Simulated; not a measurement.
# K2Si2Sn: one candidate structure, part 3 of 4

Aim: relax K2Si2Sn from this start, CdN2Cl2 type (Cmmm, No. 65), and see where it ends.

DFT PBE, scalar-relativistic, plane waves, PAW.

## Step 4: Relaxing cell and atoms (candidate A)

File input.yaml:

```yaml
crystal:
  lattice:
    - [2.9775797271, -6.0805095276, 0.0]
    - [2.9775797271, 6.0805095276, 0.0]
    - [0.0, 0.0, 4.4430400501]
  atoms:
    - { symbol: K, position: [0.687773343, 0.312226657, 0.0] }
    - { symbol: K, position: [0.312226657, 0.687773343, 0.0] }
    - { symbol: Si, position: [0.3036789741, 0.3036789741, 0.5] }
    - { symbol: Si, position: [0.6963210259, 0.6963210259, 0.5] }
    - { symbol: Sn, position: [0.0, 0.0, 0.0] }
basis:
  ecutwfc: 420
kpoints:
  mp_grid: { grid: [8, 8, 8] }
hamiltonian:
  xc: pbe
scf:
  occupations: { method: gaussian, width: 0.1 }
output:
  forces: true
  stress: true
  eigenvalues: true
  write_density: true
  write_potential: true
  elf: true
  volumetric_format: npy
relax:
  adjacent_minimum: "off"
  f_tol: 0.01
  max_steps: 80
  cell: { stress_tol: 0.05 }
```

The run is started by

```console
$ dft run input.yaml --threads 1 --pin off --max-ram 2560MiB --backend cpu --events-out ev --progress --plain --runs-dir out
```

The log of the run:

```text
Warning: RAYON_NUM_THREADS=1 ignored (pool sized by the plan → 1); use --threads N
Engine: dft, aarch64-unknown-linux-gnu
Pseudopotentials: kind: paw
Pseudopotential: K, paw, valence charge 9, recommended cutoff 420 eV (normal), K.paw
Pseudopotential: Si, paw, valence charge 4, recommended cutoff 420 eV (normal), Si.paw
Pseudopotential: Sn, paw, valence charge 14, recommended cutoff 420 eV (normal), Sn.paw
Functional definition: PBE
  parameter kappa = 0.804
  parameter beta = 0.06672455060314922
  exchange = pbe_x(kappa = kappa, mu = beta*pi^2/3)
  correlation = pbe_c(beta = beta)
Crystal: 5 atoms, lattice volume = 160.884 Å³
Basis set: ecut = 420 eV, 3135 PW (Γ), exchange–correlation on 96×96×60 points (8 copies of the dense FFT grid, shifted against one another)
Bands: 25, of which v1, the nominal top of the filled ones, is band 20 counted from 1 (19 counted from 0)
Symmetry: 8 space group operations
Space group: Cmmm (ITA 65), of the structure as read, at distance tolerance 5.4e-5 Å
k-points: 105 of 512
Non-local potential: K, projectors of the file, l = 0: 3, l = 1: 2, l = 2: 2
Non-local potential: Si, projectors of the file, l = 0: 2, l = 1: 2, l = 2: 2
Non-local potential: Sn, projectors of the file, l = 0: 2, l = 1: 2, l = 2: 2, l = 3: 2
PAW form: soft (Blöchl's): semilocal exchange-correlation on the pseudo side does not see the compensation charge
PAW one-centre angular grid: K, 110 points (default); XC on 64 Gauss nodes
PAW one-centre angular grid: Si, 110 points (default); XC on 64 Gauss nodes
PAW one-centre angular grid: Sn, 590 points (default); XC on 64 Gauss nodes
Initial density: superposition of atomic densities (neutral atoms: chi_scale 0, normalization atom), corrected by the library's trained network
Initial wavefunctions: pseudopotential atomic-orbital guess
Functional: x = pbe(κ = 0.804, μ = 0.2195149727645171), c = pbe(β = 0.06672455060314922)
SCF iter   1: F=—  HF=-10370.400423 eV  |F-HF|=—  |Δ(HF+E_count)|=         —  Δρ=1.87e-3  dr2=1.17e-2  ethr=1.77e-3  ⟨swp⟩=8.1  Hψ=14303  notcnv=0
preconditioner: auto → LDOS  [metal: Δε(μ)=0.000 eV  Ē_g=11.030 eV  σ=0.100 eV  W_gap=0.00  n_scr=28 (ndim 8)  ℏωp=14.9 eV  f_vac=0.047  D(μ)=1.90/eV (n_scr^D=8)  β→1.0]
SCF iter   2: F=—  HF=-10370.400706 eV  |F-HF|=—  |Δ(HF+E_count)|=   2.82e-4  Δρ=8.19e-4  dr2=1.28e-3  ethr=2.93e-5  ⟨swp⟩=2.0  Hψ=4860  notcnv=0  defer=1
SCF iter   3: F=—  HF=-10370.400841 eV  |F-HF|=—  |Δ(HF+E_count)|=   1.36e-4  Δρ=6.27e-4  dr2=7.19e-4  ethr=3.21e-6  ⟨swp⟩=2.0  Hψ=4686  notcnv=0  defer=1
SCF iter   4: F=—  HF=-10370.400594 eV  |F-HF|=—  |Δ(HF+E_count)|=   2.47e-4  Δρ=5.37e-5  dr2=4.50e-6  ethr=1.80e-6  ⟨swp⟩=2.0  Hψ=3856  notcnv=0  defer=1
SCF iter   5: F=—  HF=-10370.400571 eV  |F-HF|=—  |Δ(HF+E_count)|=   2.32e-5  Δρ=1.05e-5  dr2=1.90e-7  ethr=1.13e-8  ⟨swp⟩=2.0  Hψ=4510  notcnv=0  defer=1
SCF iter   6: F=-10370.400571 eV  HF=-10370.400571 eV  |F-HF|=4.11e-9  |Δ(HF+E_count)|=   1.39e-7  Δρ=3.22e-6  dr2=1.80e-8  ethr=2.50e-10  ⟨swp⟩=13.7  Hψ=21463  notcnv=0
SCF 1 converged in 6 iterations: F = -10370.400571 eV  dr2 = 1.80e-8
relax step   1: F+E_penalty+E_count = -10370.40057141 eV  Δ(F+E_penalty+E_count) = +0.000e0 eV  max|allowed force component| = 1.746e-1 eV/Å  Δτ_max = 0.0000 Å  P = -0.112 GPa  Ω = 160.884 Å³  (6 SCF iters, dr2 threshold 1.00e-7 eV, accepted)
Crystal: 5 atoms, lattice volume = 160.683 Å³
Basis set: ecut = 420 eV, 3161 PW (Γ), exchange–correlation on 96×96×60 points (8 copies of the dense FFT grid, shifted against one another)
Initial density: handed on by an earlier stage of this run
Initial wavefunctions: those handed on with the density
iter 1 solved again at ethr=6.00e-6 eV; its pass at ethr=3.10e-3 eV (dr2=2.40e-3 eV) is discarded
SCF iter   1: F=—  HF=-10370.410411 eV  |F-HF|=—  |Δ(HF+E_count)|=         —  Δρ=6.10e-4  dr2=2.30e-3  ethr=6.00e-6  ⟨swp⟩=2.0  Hψ=15586  notcnv=0
preconditioner: auto → LDOS  [metal: Δε(μ)=0.035 eV  Ē_g=11.042 eV  σ=0.100 eV  W_gap=0.19  n_scr=28 (ndim 8)  ℏωp=14.9 eV  f_vac=0.062  D(μ)=1.72/eV (n_scr^D=6)  β→1.0]
SCF iter   2: F=—  HF=-10370.410015 eV  |F-HF|=—  |Δ(HF+E_count)|=   3.96e-4  Δρ=4.19e-4  dr2=6.60e-4  ethr=5.74e-6  ⟨swp⟩=2.0  Hψ=3273  notcnv=0
SCF iter   3: F=—  HF=-10370.409856 eV  |F-HF|=—  |Δ(HF+E_count)|=   1.59e-4  Δρ=6.92e-5  dr2=2.95e-5  ethr=1.65e-6  ⟨swp⟩=2.0  Hψ=3299  notcnv=0
SCF iter   4: F=—  HF=-10370.409827 eV  |F-HF|=—  |Δ(HF+E_count)|=   2.93e-5  Δρ=1.83e-5  dr2=1.01e-6  ethr=7.37e-8  ⟨swp⟩=2.4  Hψ=3981  notcnv=0
SCF iter   5: F=-10370.409827 eV  HF=-10370.409827 eV  |F-HF|=1.11e-7  |Δ(HF+E_count)|=   2.11e-7  Δρ=1.16e-5  dr2=1.70e-7  ethr=1.25e-9  ⟨swp⟩=12.8  Hψ=21243  notcnv=0
SCF 2 converged in 5 iterations: F = -10370.409827 eV  dr2 = 1.70e-7
relax step   2: F+E_penalty+E_count = -10370.40982732 eV  Δ(F+E_penalty+E_count) = -9.256e-3 eV  max|allowed force component| = 9.103e-2 eV/Å  Δτ_max = 0.0155 Å  P = -0.103 GPa  Ω = 160.683 Å³  energy of the carried Pulay correction = +1.370e-5 eV  (5 SCF iters, dr2 threshold 5.00e-7 eV, accepted)
Crystal: 5 atoms, lattice volume = 159.854 Å³
Basis set: ecut = 420 eV, 3153 PW (Γ), exchange–correlation on 96×96×60 points (8 copies of the dense FFT grid, shifted against one another)
iter 1 solved again at ethr=4.62e-6 eV; its pass at ethr=3.10e-3 eV (dr2=1.85e-3 eV) is discarded
SCF iter   1: F=—  HF=-10370.410151 eV  |F-HF|=—  |Δ(HF+E_count)|=         —  Δρ=7.73e-4  dr2=1.84e-3  ethr=4.62e-6  ⟨swp⟩=1.3  Hψ=17450  notcnv=0
preconditioner: auto → LDOS  [metal: Δε(μ)=0.019 eV  Ē_g=11.042 eV  σ=0.100 eV  W_gap=0.11  n_scr=28 (ndim 8)  ℏωp=15.0 eV  f_vac=0.058  D(μ)=2.40/eV (n_scr^D=8)  β→1.0]
SCF iter   2: F=—  HF=-10370.409939 eV  |F-HF|=—  |Δ(HF+E_count)|=   2.12e-4  Δρ=4.97e-4  dr2=4.45e-4  ethr=4.61e-6  ⟨swp⟩=2.0  Hψ=3991  notcnv=0
SCF iter   3: F=—  HF=-10370.409798 eV  |F-HF|=—  |Δ(HF+E_count)|=   1.41e-4  Δρ=1.74e-4  dr2=5.05e-5  ethr=1.11e-6  ⟨swp⟩=2.0  Hψ=3997  notcnv=0
SCF iter   4: F=—  HF=-10370.409786 eV  |F-HF|=—  |Δ(HF+E_count)|=   1.25e-5  Δρ=3.37e-5  dr2=4.71e-6  ethr=1.26e-7  ⟨swp⟩=2.0  Hψ=3478  notcnv=0
SCF iter   5: F=-10370.409785 eV  HF=-10370.409785 eV  |F-HF|=1.31e-8  |Δ(HF+E_count)|=   4.67e-7  Δρ=9.27e-6  dr2=1.53e-7  ethr=1.25e-9  ⟨swp⟩=10.5  Hψ=21323  notcnv=0
SCF 3 converged in 5 iterations: F = -10370.409785 eV  dr2 = 1.53e-7
relax step   3: F+E_penalty+E_count = -10370.40978549 eV  Δ(F+E_penalty+E_count) = +4.183e-5 eV  max|allowed force component| = 9.131e-2 eV/Å  Δτ_max = 0.0198 Å  P = +0.048 GPa  Ω = 159.854 Å³  energy of the carried Pulay correction = +7.018e-5 eV  (5 SCF iters, dr2 threshold 5.00e-7 eV, rejected (line search))
Crystal: 5 atoms, lattice volume = 159.794 Å³
Basis set: ecut = 420 eV, 3145 PW (Γ), exchange–correlation on 96×96×60 points (8 copies of the dense FFT grid, shifted against one another)
iter 1 solved again at ethr=1.55e-6 eV; its pass at ethr=3.10e-3 eV (dr2=6.20e-4 eV) is discarded
SCF iter   1: F=—  HF=-10370.411923 eV  |F-HF|=—  |Δ(HF+E_count)|=         —  Δρ=4.86e-4  dr2=6.05e-4  ethr=1.55e-6  ⟨swp⟩=2.6  Hψ=16813  notcnv=0
preconditioner: auto → LDOS  [metal: Δε(μ)=0.039 eV  Ē_g=11.055 eV  σ=0.100 eV  W_gap=0.22  n_scr=28 (ndim 8)  ℏωp=15.0 eV  f_vac=0.062  D(μ)=1.78/eV (n_scr^D=6)  β→1.0]
SCF iter   2: F=—  HF=-10370.411865 eV  |F-HF|=—  |Δ(HF+E_count)|=   5.76e-5  Δρ=2.83e-4  dr2=1.61e-4  ethr=1.51e-6  ⟨swp⟩=2.0  Hψ=3990  notcnv=0
SCF iter   3: F=—  HF=-10370.411818 eV  |F-HF|=—  |Δ(HF+E_count)|=   4.68e-5  Δρ=7.77e-5  dr2=1.16e-5  ethr=4.02e-7  ⟨swp⟩=2.0  Hψ=3990  notcnv=0
SCF iter   4: F=—  HF=-10370.411798 eV  |F-HF|=—  |Δ(HF+E_count)|=   2.02e-5  Δρ=1.44e-5  dr2=8.95e-7  ethr=2.89e-8  ⟨swp⟩=2.0  Hψ=3985  notcnv=0
SCF iter   5: F=—  HF=-10370.411798 eV  |F-HF|=—  |Δ(HF+E_count)|=   4.71e-7  Δρ=7.65e-6  dr2=1.17e-7  ethr=2.24e-9  ⟨swp⟩=2.0  Hψ=3813  notcnv=0
SCF iter   6: F=—  HF=-10370.411798 eV  |F-HF|=—  |Δ(HF+E_count)|=   5.92e-9  Δρ=1.16e-6  dr2=2.39e-9  ethr=2.91e-10  ⟨swp⟩=2.0  Hψ=3973  notcnv=0
SCF iter   7: F=—  HF=-10370.411798 eV  |F-HF|=—  |Δ(HF+E_count)|=   2.16e-9  Δρ=2.24e-7  dr2=6.81e-11  ethr=5.98e-12  ⟨swp⟩=2.0  Hψ=3378  notcnv=0
SCF iter   8: F=-10370.411798 eV  HF=-10370.411798 eV  |F-HF|=0.00e0  |Δ(HF+E_count)|=  7.28e-11  Δρ=7.02e-8  dr2=7.09e-12  ethr=1.00e-12  ⟨swp⟩=6.8  Hψ=13093  notcnv=0
SCF 4 converged in 8 iterations: F = -10370.411798 eV  dr2 = 7.09e-12
relax step   4: F+E_penalty+E_count = -10370.41179769 eV  Δ(F+E_penalty+E_count) = -1.970e-3 eV  max|allowed force component| = 4.963e-2 eV/Å  Δτ_max = 0.0072 Å  P = +0.045 GPa  Ω = 159.794 Å³  energy of the carried Pulay correction = +7.435e-5 eV  (8 SCF iters, accepted)
Crystal: 5 atoms, lattice volume = 160.081 Å³
Basis set: ecut = 420 eV, 3157 PW (Γ), exchange–correlation on 96×96×60 points (8 copies of the dense FFT grid, shifted against one another)
iter 1 solved again at ethr=1.87e-7 eV; its pass at ethr=3.10e-3 eV (dr2=7.48e-5 eV) is discarded
SCF iter   1: F=—  HF=-10370.412255 eV  |F-HF|=—  |Δ(HF+E_count)|=         —  Δρ=1.90e-4  dr2=7.38e-5  ethr=1.87e-7  ⟨swp⟩=3.0  Hψ=15922  notcnv=0
preconditioner: auto → LDOS  [metal: Δε(μ)=0.012 eV  Ē_g=11.048 eV  σ=0.100 eV  W_gap=0.07  n_scr=28 (ndim 8)  ℏωp=15.0 eV  f_vac=0.061  D(μ)=1.89/eV (n_scr^D=8)  β→1.0]
SCF iter   2: F=—  HF=-10370.412228 eV  |F-HF|=—  |Δ(HF+E_count)|=   2.75e-5  Δρ=1.10e-4  dr2=1.93e-5  ethr=1.84e-7  ⟨swp⟩=2.0  Hψ=4306  notcnv=0
SCF iter   3: F=—  HF=-10370.412222 eV  |F-HF|=—  |Δ(HF+E_count)|=   6.00e-6  Δρ=3.45e-5  dr2=2.02e-6  ethr=4.83e-8  ⟨swp⟩=2.0  Hψ=4601  notcnv=0
SCF iter   4: F=-10370.412221 eV  HF=-10370.412221 eV  |F-HF|=4.93e-8  |Δ(HF+E_count)|=   4.96e-7  Δρ=6.57e-6  dr2=1.28e-7  ethr=3.85e-10  ⟨swp⟩=9.2  Hψ=18851  notcnv=0
SCF 5 converged in 4 iterations: F = -10370.412221 eV  dr2 = 1.28e-7
relax step   5: F+E_penalty+E_count = -10370.41222133 eV  Δ(F+E_penalty+E_count) = -4.236e-4 eV  max|allowed force component| = 5.644e-3 eV/Å  Δτ_max = 0.0053 Å  P = -0.007 GPa  Ω = 160.081 Å³  energy of the carried Pulay correction = +5.468e-5 eV  (4 SCF iters, dr2 threshold 1.54e-7 eV, accepted)
Initial wavefunctions: pseudopotential atomic-orbital guess (no wavefunctions were taken with the density)
iter 1 solved again at ethr=2.83e-7 eV; its pass at ethr=3.10e-3 eV (dr2=1.13e-4 eV) is discarded
SCF iter   1: F=—  HF=-10370.412204 eV  |F-HF|=—  |Δ(HF+E_count)|=         —  Δρ=1.36e-5  dr2=1.60e-7  ethr=2.83e-7  ⟨swp⟩=3.5  Hψ=21154  notcnv=0
preconditioner: auto → LDOS  [metal: Δε(μ)=0.013 eV  Ē_g=11.048 eV  σ=0.100 eV  W_gap=0.07  n_scr=28 (ndim 8)  ℏωp=15.0 eV  f_vac=0.061  D(μ)=1.89/eV (n_scr^D=8)  β→1.0]
SCF iter   2: F=—  HF=-10370.412188 eV  |F-HF|=—  |Δ(HF+E_count)|=   1.60e-5  Δρ=5.25e-6  dr2=5.80e-8  ethr=4.00e-10  ⟨swp⟩=2.8  Hψ=5008  notcnv=0
SCF iter   3: F=—  HF=-10370.412188 eV  |F-HF|=—  |Δ(HF+E_count)|=   1.57e-8  Δρ=1.39e-6  dr2=4.66e-9  ethr=1.45e-10  ⟨swp⟩=2.0  Hψ=4515  notcnv=0
SCF iter   4: F=—  HF=-10370.412188 eV  |F-HF|=—  |Δ(HF+E_count)|=   1.98e-9  Δρ=3.87e-7  dr2=3.26e-10  ethr=1.16e-11  ⟨swp⟩=2.0  Hψ=3995  notcnv=0
SCF iter   5: F=-10370.412188 eV  HF=-10370.412188 eV  |F-HF|=7.28e-12  |Δ(HF+E_count)|=  1.31e-10  Δρ=1.45e-7  dr2=3.20e-11  ethr=1.00e-12  ⟨swp⟩=9.0  Hψ=15654  notcnv=0
SCF 6 converged in 5 iterations: F = -10370.412188 eV  dr2 = 3.20e-11
relax step   6: F+E_penalty+E_count = -10370.41218845 eV  Δ(F+E_penalty+E_count) = +3.288e-5 eV  max|allowed force component| = 5.571e-3 eV/Å  Δτ_max = 0.0000 Å  P = -0.007 GPa  Ω = 160.081 Å³  stress off target by 1.60e-2 GPa  SCF on the basis re-selected at this cell (its energy is not comparable with the rows above)  (5 SCF iters)
basis re-selected at this cell: Δ(F+E_penalty+E_count) = +3.288e-5 eV, ΔP = -0.000 GPa vs the last step (what re-selecting the basis moved, of the pressure what is left beyond the Pulay correction that the steps carried, after the strain that the cell walked since its last selection, with what the two solves' SCF thresholds leave and, on support functions, any second-order correction that the steps lacked; it is no measure of the basis error at this ecutwfc). This SCF's stress stands 1.60e-2 GPa from its target on what of the cell is left free (relax.cell.stress_tol is 5.00e-2 GPa) and its largest allowed force component is 5.57e-3 eV/Å (relax.f_tol is 1.00e-2 eV/Å): within both
SCF converged after 5 iterations
Free energy (F): -10370.412188 eV
Harris-Foulkes:  -10370.412188 eV  (|F-HF|=7.28e-12)
Internal energy: -10370.402761 eV  (E = F + TS)
E sigma→0 (E₀):  -10370.407475 eV
Entropy (-TS):   -0.009428 eV (-1.886 meV/atom)
Fermi energy:    5.330740 eV
--- Per-component energies (eV) ---
  E_band       = -357.095729
  E_kinetic    = 770.965932
  E_local      = -2635.415591  (includes V_loc(G=0)·N_el)
  E_nonlocal   = 45.356763
  E_hartree    = 1198.305298
  E_xc         = -760.735937
  E_vxc        = -515.947329  (∫ρ·V_xc dr)
  E_paw        = -6725.557692  (= ΣΔE_a)
  E_vpaw       = -418.666018  (= ΣTr[D̂ρ^β])
  E_aug_tail   = 0.000007  (compensation charges beyond the density's cutoff)
  E_ewald      = -2263.321541
  E_smearing   = -0.009428  (= −TS)
  E_closure    = 0.000000  (closes the sum)
  Σ components = -10370.412188   (vs F -10370.412188, Δ=0.00e0)
--- Forces (eV/Å), atoms counted from 1 ---
  atom   1  K      0.00000000     0.00049913     0.00000000
  atom   2  K      0.00000000    -0.00049913     0.00000000
  atom   3  Si     0.00557102     0.00000000     0.00000000
  atom   4  Si    -0.00557102     0.00000000     0.00000000
  atom   5  Sn     0.00000000     0.00000000     0.00000000
  max |Σ_I F_I| component: 8.67e-19 eV/Å
--- Stress (GPa, compression-positive) ---
       -0.010251       0.000000       0.000000
        0.000000      -0.016039       0.000000
        0.000000       0.000000       0.004401
  P = ⅓ Tr σ = -0.0073 GPa (-0.073 kbar)
--- Band table (eV; the first three rows and the last of 105) ---
  k-point 0: bands = ["-26.1015", "-26.0210", "-15.7851", "-15.7768", "-15.7401", "-15.7340", "-15.7316", "-9.9448", "-9.5965", "-9.5594", "-9.5044", "-9.4684", "-9.4074", "-4.3058", "-0.7250", "-0.4257", "2.9259", "3.5742", "5.5674", "5.5975", "5.6353", "5.9966", "7.0899", "7.9849", "8.0926"]
  k-point 1: bands = ["-26.1009", "-26.0204", "-15.7862", "-15.7746", "-15.7399", "-15.7340", "-15.7321", "-9.9430", "-9.5949", "-9.5734", "-9.5030", "-9.4794", "-9.4063", "-4.2062", "-0.7925", "-0.3220", "2.9370", "3.0136", "5.5992", "5.7394", "5.9147", "5.9855", "5.9904", "7.9129", "9.3941"]
  k-point 2: bands = ["-26.0995", "-26.0192", "-15.7889", "-15.7695", "-15.7394", "-15.7338", "-15.7333", "-9.9387", "-9.6152", "-9.5825", "-9.5095", "-9.4959", "-9.4034", "-3.9218", "-1.0547", "-0.0288", "2.1401", "3.2605", "4.5605", "5.5134", "5.5457", "5.9545", "6.2477", "8.7273", "9.0332"]
  k-point 104: bands = ["-26.0964", "-26.0184", "-15.7926", "-15.7625", "-15.7383", "-15.7350", "-15.7335", "-9.9382", "-9.6484", "-9.5614", "-9.5440", "-9.5285", "-9.3941", "-3.2765", "-1.7179", "0.5610", "1.6931", "3.1227", "3.6352", "4.4042", "4.5826", "6.6181", "7.8632", "8.6522", "9.3761"]
--- Relaxed structure (5 steps of the walk, 4 accepted, 1 SCFs on fresh bases) ---
  F+E_penalty+E_count = -10370.41218845 eV   max|allowed force component| = 5.571e-3 eV/Å   (the final SCF, on the basis selected at the relaxed cell)
  cell:  # Å, volume = 160.0813 Å³
    - [3.012430316186609, -6.095649336621495, 0.0]
    - [3.012430316186609, 6.095649336621495, 0.0]
    - [0.0, 0.0, 4.358868277079895]
  atoms:
    - { symbol: K, position: [0.6891597027234481, 0.31084029727655194, 0.0] }
    - { symbol: K, position: [0.31084029727655194, 0.6891597027234481, 0.0] }
    - { symbol: Si, position: [0.30781678674606483, 0.30781678674606483, 0.49999999999999994] }
    - { symbol: Si, position: [0.6921832132539352, 0.6921832132539352, 0.49999999999999994] }
    - { symbol: Sn, position: [-1.4264622628274322e-20, 1.4264622628274256e-20, 0.0] }
```

Wall time 3.4 min (1 thread of Arm Neoverse V1, shared host); peak memory 0.63 GiB.

Step by step:

| step | energy from step 1 (eV/cell) | largest force component (eV/Å) | pressure (GPa) | volume (Å³) |
| --- | --- | --- | --- | --- |
| 1 | 0.0000 | 0.1746 | -0.11 | 160.88 |
| 2 | -0.0093 | 0.0910 | -0.10 | 160.68 |
| 3 | -0.0092 | 0.0913 | 0.05 | 159.85 |
| 4 | -0.0112 | 0.0496 | 0.04 | 159.79 |
| 5 | -0.0117 | 0.0056 | -0.01 | 160.08 |
| 6 | -0.0116 | 0.0056 | -0.01 | 160.08 |

Step 1 is the start. Step 6 repeats the geometry before it on a plane-wave basis chosen anew for that cell, so its energy need not be comparable with the rows above. Step 3 was tried and not accepted.

Lengths and angles in the start's conventional setting:

|  | before | after | change |
| --- | --- | --- | --- |
| a (Å) | 5.955 | 6.025 | +1.2 % |
| b (Å) | 12.161 | 12.191 | +0.2 % |
| c (Å) | 4.443 | 4.359 | -1.9 % |
| volume (Å³/atom) | 32.18 | 32.02 | -0.5 % |
| shortest distance (Å) | 2.338 | 2.316 | -1.0 % |
| space group (0.01 Å) | Cmmm | Cmmm | same |

Forces and stress were held to the start's 8 operations: a distortion of lower symmetry was not tested.

The maps below are laid out on this run's own conventional cell (a, b, c = 6.025, 12.191, 4.359 Å).

Density in a lattice plane of the grid's cell (edges 6.02 and 12.19 Å, at 0.000 of the third edge), which holds K and Sn.

Values in e/Å³, 12 rows by 6 columns:
```
 0.51  0.15  0.05  0.11  0.05  0.15
 0.06  0.04  0.34  4.09  0.34  0.04
 1.56  0.13  0.13  1.56  0.13  0.13
 4.09  0.34  0.04  0.06  0.04  0.34
 0.11  0.05  0.15  0.51  0.15  0.05
 0.03  0.06  0.49 16.62  0.49  0.06
 0.11  0.05  0.15  0.51  0.15  0.05
 4.09  0.34  0.04  0.06  0.04  0.34
 1.56  0.13  0.13  1.56  0.13  0.13
 0.06  0.04  0.34  4.09  0.34  0.04
 0.51  0.15  0.05  0.11  0.05  0.15
16.62  0.49  0.06  0.03  0.06  0.49
```
Columns run along the first of these edges and rows up along the second, over one cell in 6 and 12 even steps from the bottom left corner. Atoms in the plane (fractional): K at (0.00, 0.31), K at (0.50, 0.81), K at (0.00, 0.69), K at (0.50, 0.19), Sn at (0.00, 0.00), Sn at (0.50, 0.50).

ELF in the same plane.

Ten even steps from '0' (0.00) to '9' (0.87):
```
133310001333
566102520166
553059995035
100089698000
993039993039
698000100089
995035553059
520166566102
001333133310
001330003310
001333133310
520166566102
995035553059
698000100089
993039993039
100089698000
553059995035
566102520166
133310001333
003310001330
```
Columns run along the first of these edges and rows up along the second, over one cell in 12 and 20 even steps from the bottom left corner. Atoms in the plane (fractional): K at (0.00, 0.31), K at (0.50, 0.81), K at (0.00, 0.69), K at (0.50, 0.19), Sn at (0.00, 0.00), Sn at (0.50, 0.50).

Both are smooth fields of the valence electrons: close to the nuclei they are not physical.

Outside the cores ELF peaks at 0.86 in the shell around Si, 0.9 Å from Si; 0.83 beside Si, off the lines to its neighbours, 1.0 Å from Si.

(Continued in part 4 of 4.)
